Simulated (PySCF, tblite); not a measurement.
# C3H10GeN2: infrared bands, NMR shifts, spin-spin couplings, electronic excitations and K edges in gas and solvents, part 3 of 3

tblite 0.8.0 and PySCF 2.14.0. Atoms count from 0. The steps go on from the part before.

## Step 10: Shielding tensors: PBE0/pcSseg-1 in dichloromethane

The job: settings as JSON, then the geometry in Å.

```
{"job": {"kind": "nmr", "xc": "PBE0", "basis": "pcSseg-1", "solvent": "dichloromethane", "pop": false}, "charge": 0, "multiplicity": 1}
C     -1.074831    -0.532368     1.309158
N     -1.048234     0.033570    -0.014491
C     -1.427319     1.419999    -0.067772
Ge     0.142093    -0.644366    -1.238234
C      2.008647    -0.176281    -0.802722
N      2.708996    -1.033857    -0.177408
H     -0.361445    -0.053643     2.013776
H     -2.083852    -0.432040     1.751878
H     -0.834972    -1.607143     1.278921
H     -2.444937     1.558807     0.344737
H     -0.754481     2.092326     0.507925
H     -1.446646     1.780352    -1.108392
H      0.021675    -2.174619    -1.197946
H     -0.248559    -0.027692    -2.597498
H      2.391199     0.832788    -1.070124
H      3.646152    -0.665156     0.030992
```

Level: GIAO PBE0/pcSseg-1 NMR shielding, non-relativistic, IEF-PCM dichloromethane.

What it wrote:

```text
coarse grid: 57920 points
cycle   1  E = -2305.9473962632  dE = -2.680e-01  |g| = 9.158e-01  |ddm| = 3.555e+00
cycle   2  E = -2305.8875767670  dE =  5.982e-02  |g| = 1.024e+00  |ddm| = 1.067e+00
cycle   3  E = -2306.0153958836  dE = -1.278e-01  |g| = 1.881e-01  |ddm| = 7.264e-01
cycle   4  E = -2306.0221362503  dE = -6.740e-03  |g| = 7.191e-02  |ddm| = 1.559e-01
cycle   5  E = -2306.0230512465  dE = -9.150e-04  |g| = 1.065e-02  |ddm| = 4.640e-02
cycle   6  E = -2306.0230698497  dE = -1.860e-05  |g| = 5.503e-03  |ddm| = 1.068e-02
cycle   7  E = -2306.0230760773  dE = -6.228e-06  |g| = 5.839e-04  |ddm| = 4.599e-03
final grid: 122368 points
cycle   8  E = -2306.0230810027  dE = -5.167e-08  |g| = 5.906e-04  |ddm| = 1.772e-03
cycle   9  E = -2306.0230809506  dE =  5.209e-08  |g| = 8.259e-04  |ddm| = 1.311e-03
cycle  10  E = -2306.0230810755  dE = -1.249e-07  |g| = 9.437e-05  |ddm| = 6.903e-04
cycle  11  E = -2306.0230810773  dE = -1.845e-09  |g| = 3.090e-05  |ddm| = 9.242e-05
cycle  12  E = -2306.0230810775  dE = -1.405e-10  |g| = 3.843e-06  |ddm| = 2.040e-05
converged SCF energy = -2306.0230810775

GIAO shielding tensors (ppm)
atom      isotropic    diamagn.    paramagn.     s11        s22        s33       span
  0 C      142.674     245.659    -102.984    119.828    123.914    184.281     64.453
  1 N      242.242     329.106     -86.865    212.200    243.213    271.312     59.112
  2 C      141.732     244.494    -102.761    118.794    121.683    184.719     65.925
  3 Ge    1395.656    2756.426   -1360.770   1318.911   1353.590   1514.467    195.556
  4 C      -16.107     258.023    -274.130   -109.117    -65.372    126.168    235.285
  5 N     -150.841     321.650    -472.491   -518.586   -173.828    239.891    758.477
  6 H       28.798      30.783      -1.985     24.095     26.796     35.504     11.409
  7 H       28.753      29.144      -0.390     24.238     25.999     36.023     11.785
  8 H       28.493      30.364      -1.871     23.614     26.882     34.983     11.369
  9 H       28.699      28.645       0.054     24.191     25.921     35.986     11.794
 10 H       28.657      30.164      -1.507     23.842     26.534     35.595     11.753
 11 H       28.269      29.734      -1.465     23.413     26.702     34.693     11.280
 12 H       26.810      29.127      -2.317     20.898     22.432     37.101     16.202
 13 H       26.323      28.997      -2.674     20.396     22.026     36.548     16.152
 14 H       21.853      30.940      -9.088     19.786     21.038     24.735      4.949
 15 H       19.284      29.063      -9.779     11.395     23.028     23.429     12.034
```

Wall time 24 s (1 thread of Arm Neoverse V1, shared host); peak memory 0.9 GiB.

This run: δ C4 201.4, C0 43.1, N5 419.0, N1 25.9, H15 11.96, H14 9.39 ppm (means over like atoms).

## Step 11: TDDFT and polarisability: CAM-B3LYP/def2-SVPD in chloroform

Same as in step 10 but for these lines:

```diff
@@ -1,2 +1,2 @@
-{"job": {"kind": "nmr", "xc": "PBE0", "basis": "pcSseg-1", "solvent": "dichloromethane", "pop": false}, "charge": 0, "multiplicity": 1}
+{"job": {"kind": "uv", "xc": "CAM-B3LYP", "basis": "def2-SVPD", "solvent": "chloroform", "nstates": 6, "ntriplets": 0}, "charge": 0, "multiplicity": 1}
 C     -1.074831    -0.532368     1.309158
```

Level: TDDFT CAM-B3LYP/def2-SVPD, vertical, IEF-PCM chloroform (non-equilibrium linear response), core orbitals frozen in the response.

What it wrote:

```text
coarse grid: 57920 points
cycle   1  E = -2306.3358829562  dE = -1.691e-01  |g| = 5.446e-01  |ddm| = 5.268e+00
cycle   2  E = -2306.3201138992  dE =  1.577e-02  |g| = 6.467e-01  |ddm| = 1.965e+00
cycle   3  E = -2306.3891610074  dE = -6.905e-02  |g| = 6.797e-02  |ddm| = 9.971e-01
cycle   4  E = -2306.3899679333  dE = -8.069e-04  |g| = 3.864e-02  |ddm| = 1.622e-01
cycle   5  E = -2306.3902261073  dE = -2.582e-04  |g| = 4.469e-03  |ddm| = 4.428e-02
cycle   6  E = -2306.3902309746  dE = -4.867e-06  |g| = 2.976e-03  |ddm| = 2.012e-02
final grid: 122368 points
cycle   7  E = -2306.3902073205  dE =  1.163e-06  |g| = 3.898e-03  |ddm| = 1.066e-02
cycle   8  E = -2306.3902042724  dE =  3.048e-06  |g| = 5.491e-03  |ddm| = 1.396e-02
cycle   9  E = -2306.3902105923  dE = -6.320e-06  |g| = 1.575e-04  |ddm| = 7.916e-03
cycle  10  E = -2306.3902105992  dE = -6.833e-09  |g| = 7.094e-05  |ddm| = 3.541e-04
cycle  11  E = -2306.3902106010  dE = -1.849e-09  |g| = 2.797e-05  |ddm| = 2.326e-04
cycle  12  E = -2306.3902106013  dE = -2.333e-10  |g| = 2.955e-06  |ddm| = 8.641e-05
converged SCF energy = -2306.3902106013

Static polarisability (au): isotropic 104.473, principal 95.733 100.426 117.260

Singlet excitations
state   eV       nm        f      main configurations
  1   4.1996    295.2   0.01583   H->L 0.67, H-1->L 0.30
  2   5.1905    238.9   0.01133   H-1->L 0.59, H->L 0.28
  3   5.9193    209.5   0.03131   H->L+1 0.85
  4   6.4186    193.2   0.03985   H->L+2 0.82
  5   6.5549    189.1   0.00566   H->L+3 0.64, H->L+5 0.18
  6   6.7242    184.4   0.00417   H->L+4 0.58, H->L+6 0.15, H->L+5 0.10
```

It took 47 s on 1 thread of Arm Neoverse V1, shared host; peak memory 1.1 GiB.

In short: HOMO -7.36 eV, LUMO 0.23 eV; lowest singlet 4.20 eV.

## Step 12: K-edge absorption: BHandHLYP/def2-SVPD+aug-pcX-1+pcseg-1

Same as in step 11 but for these lines:

```diff
@@ -1,2 +1,2 @@
-{"job": {"kind": "uv", "xc": "CAM-B3LYP", "basis": "def2-SVPD", "solvent": "chloroform", "nstates": 6, "ntriplets": 0}, "charge": 0, "multiplicity": 1}
+{"job": {"kind": "xas", "xc": "BHandHLYP", "basis": {"default": "aug-pcX-1", "H": "pcseg-1", "Ge": "def2-SVPD"}}, "charge": 0, "multiplicity": 1}
 C     -1.074831    -0.532368     1.309158
```

Level: core-valence-separated TDA BHandHLYP/aug-pcX-1 H:pcseg-1 Ge:def2-SVPD, K edges, non-relativistic, gas phase.

What it wrote:

```text
coarse grid: 57920 points
cycle   1  E = -2306.2951147701  dE = -1.430e-01  |g| = 4.722e-01  |ddm| = 4.327e+00
cycle   2  E = -2306.2924772325  dE =  2.638e-03  |g| = 5.234e-01  |ddm| = 9.568e-01
cycle   3  E = -2306.3421331132  dE = -4.966e-02  |g| = 7.740e-02  |ddm| = 5.021e-01
cycle   4  E = -2306.3432267679  dE = -1.094e-03  |g| = 4.046e-02  |ddm| = 9.810e-02
cycle   5  E = -2306.3434836229  dE = -2.569e-04  |g| = 6.091e-03  |ddm| = 4.067e-02
cycle   6  E = -2306.3434914338  dE = -7.811e-06  |g| = 3.480e-03  |ddm| = 8.600e-03
cycle   7  E = -2306.3434939416  dE = -2.508e-06  |g| = 7.171e-04  |ddm| = 3.612e-03
final grid: 122368 points
cycle   8  E = -2306.3434899307  dE = -1.212e-07  |g| = 6.633e-04  |ddm| = 3.407e-03
cycle   9  E = -2306.3434898826  dE =  4.806e-08  |g| = 8.780e-04  |ddm| = 1.246e-03
cycle  10  E = -2306.3434900378  dE = -1.552e-07  |g| = 6.211e-05  |ddm| = 7.182e-04
cycle  11  E = -2306.3434900390  dE = -1.163e-09  |g| = 4.501e-05  |ddm| = 9.774e-05
cycle  12  E = -2306.3434900396  dE = -5.448e-10  |g| = 1.354e-05  |ddm| = 9.174e-05
converged SCF energy = -2306.3434900396

C K edge
   eV          f      from atoms
  282.446   0.06499   C4
  285.926   0.01207   C2
  286.048   0.01211   C0
  286.422   0.00363   C0
  286.491   0.01615   C4
  286.546   0.00829   C2
  286.846   0.03079   C2
  286.871   0.03341   C0
  286.951   0.02036   C2
  286.962   0.03289   C0
  287.424   0.03271   C4
  287.535   0.00654   C0
  287.563   0.00583   C2
  287.593   0.01109   C0
  287.716   0.00747   C4
  287.837   0.00365   C0

N K edge
   eV          f      from atoms
  395.718   0.06053   N5
  398.929   0.01881   N1
  399.794   0.01868   N5
  400.563   0.00061   N1
  400.796   0.00743   N1
  401.017   0.00804   N1
  401.182   0.00697   N1
  401.327   0.00381   N1
  401.445   0.00296   N1
  401.568   0.00575   N1
  401.642   0.00209   N5
  401.752   0.00683   N5
```

Wall time 30 s (1 thread of Arm Neoverse V1, shared host); peak memory 0.94 GiB.

## Step 13: Run by run: NMR shifts

Shifts (ppm) of some atoms, chosen among heavy atoms and hydrogens apart, means over like atoms, with basis size and wall time:

```
                             run     C4    C0    H15   H14     N5    N1  Ge3  functions  time
                   PBE0/pcSseg-1  195.8  42.7  12.16  9.25  432.5  24.5  -67        176  25 s
                  B3LYP/pcSseg-1  196.6  43.5  11.99  9.21  434.6  31.9  -76        176  23 s
     PBE0/pcSseg-1 in chloroform  200.4  43.1  12.00  9.36  421.5  25.8  -66        176  27 s
PBE0/pcSseg-1 in dichloromethane  201.4  43.1  11.96  9.39  419.0  25.9  -66        176  24 s
```

The continuum's effect on the ground state:

```
        solvent     ε  polarisation energy (Eh)  μ (D)
     chloroform  4.71                   -0.0062   2.47
dichloromethane  8.93                   -0.0077   2.61
```

## Step 14: Comparing the runs: electronic excitations

Excitations and ground-state properties, with basis size and wall time:

```
                              run  lowest singlet (eV)  brightest (eV)      f  gap (eV)  α (Å³)  μ (D)  functions     time
              CAM-B3LYP/def2-SVPD                 4.19            7.47  0.026      7.58   12.52   2.00        218  1.7 min
CAM-B3LYP/def2-SVPD in chloroform                 4.20            6.42  0.040      7.59   15.48   2.59        218     47 s
```

## Step 15: What came out

The summary covers parts 1 to 3.

| quantity | value |
| --- | --- |
| strongest single infrared mode (GFN2-xTB) | 2048 cm⁻¹, 414 km/mol |
| zero-point energy (GFN2-xTB) | 77.6 kcal/mol |
| point group | C1 |
| rotational constants (main isotopes) | 3.51, 1.56, 1.38 GHz |
| 13C shifts against TMS (PBE0/pcSseg-1, means over atoms taken as alike) | 195.8, 42.7 ppm |
| 1H shifts against TMS (PBE0/pcSseg-1, means over atoms taken as alike) | 12.16, 9.25, 4.73, 2.60 ppm |
| 15N shifts against NH3 (PBE0/pcSseg-1) | 432.5, 24.5 ppm |
| 73Ge shifts against GeMe4 (PBE0/pcSseg-1) | -67 ppm |
| largest coupling of the table (B3LYP/pcSseg-1+pcJ-1) | 1J(C,H) C4–H14, 151.3 Hz |
| lowest singlet (CAM-B3LYP/def2-SVPD) | 4.19 eV (296 nm), f = 0.012 |
| brightest single state of those computed | state 10, 7.47 eV, f = 0.026 |
| lowest triplet | 3.49 eV |
| vertical ionisation energy (ΔSCF) | 8.01 eV |
| C K edge | first line 282.45 eV, strongest 282.45 eV (f = 0.065) |
| N K edge | first line 395.72 eV, strongest 395.72 eV (f = 0.061) |
| range of the shift of N5 (PBE0/pcSseg-1 runs) | 419.0 to 432.5 ppm |
| range of the lowest singlet | 4.19 to 4.20 eV |

In words: Over 88 steps the energy fell by 0.456 eV; of the close pairs, Ge3–H12 changed most, 1.567 to 1.495 Å (GFN2-xTB). No mode is imaginary among the 42: a minimum at this level. The strongest single mode, at 2048 cm⁻¹, moves mainly H12. GFN2-xTB is a fitted tight-binding method: band positions and strengths are rough. Its intensities can rank the bands wrongly. The optimisation took 7 steps and gained 0.206 eV; among the close pairs (by a distance rule), C0–H8 changed most, from 1.053 to 1.102 Å (PBE0/def2-SVP). No frequency check was run at this level, so the end point may be a saddle. In the run at B3LYP/pcSseg-1+pcJ-1, the largest coupling of the table is C4–H14, 151.3 Hz, of which the Fermi-contact term gives 150.9 Hz. Couplings across rotatable bonds belong to this one conformer; where others are populated, the observed values are averages. The first singlet state (HOMO→LUMO 0.65, HOMO−1→LUMO 0.32) lies at 4.19 eV and is weak; of the 10 states computed, the strongest absorption comes from state 10 at 7.47 eV (the last computed, so partners may be missing). The lowest triplet lies 0.69 eV below the lowest singlet (triplets in Tamm-Dancoff, singlets in full TDDFT). ΔSCF puts the ionisation energy at 8.01 eV, 0.59 eV above −ε(HOMO). At the C edge the strongest single line lifts a 1s electron of C4 into LUMO (weight 0.74), and it is the first line. Absolute edge energies from this method are off by several eV; spacings are better. At one level, PBE0/pcSseg-1: In ppm, N5 moves most: its shift spreads over 13.5 ppm, from 419.0 (PBE0/pcSseg-1 in dichloromethane) to 432.5 (PBE0/pcSseg-1). The lowest singlet runs from 4.19 eV (CAM-B3LYP/def2-SVPD) to 4.20 eV (CAM-B3LYP/def2-SVPD in chloroform), while the orbital gap spans 7.58 to 7.59 eV. The lowest state need not be the same one in every run. The runs solved for a few states only, so the brightest column depends on that window. Spin-orbit coupling is left out, which matters for shieldings and couplings at and beside the heavy atoms.
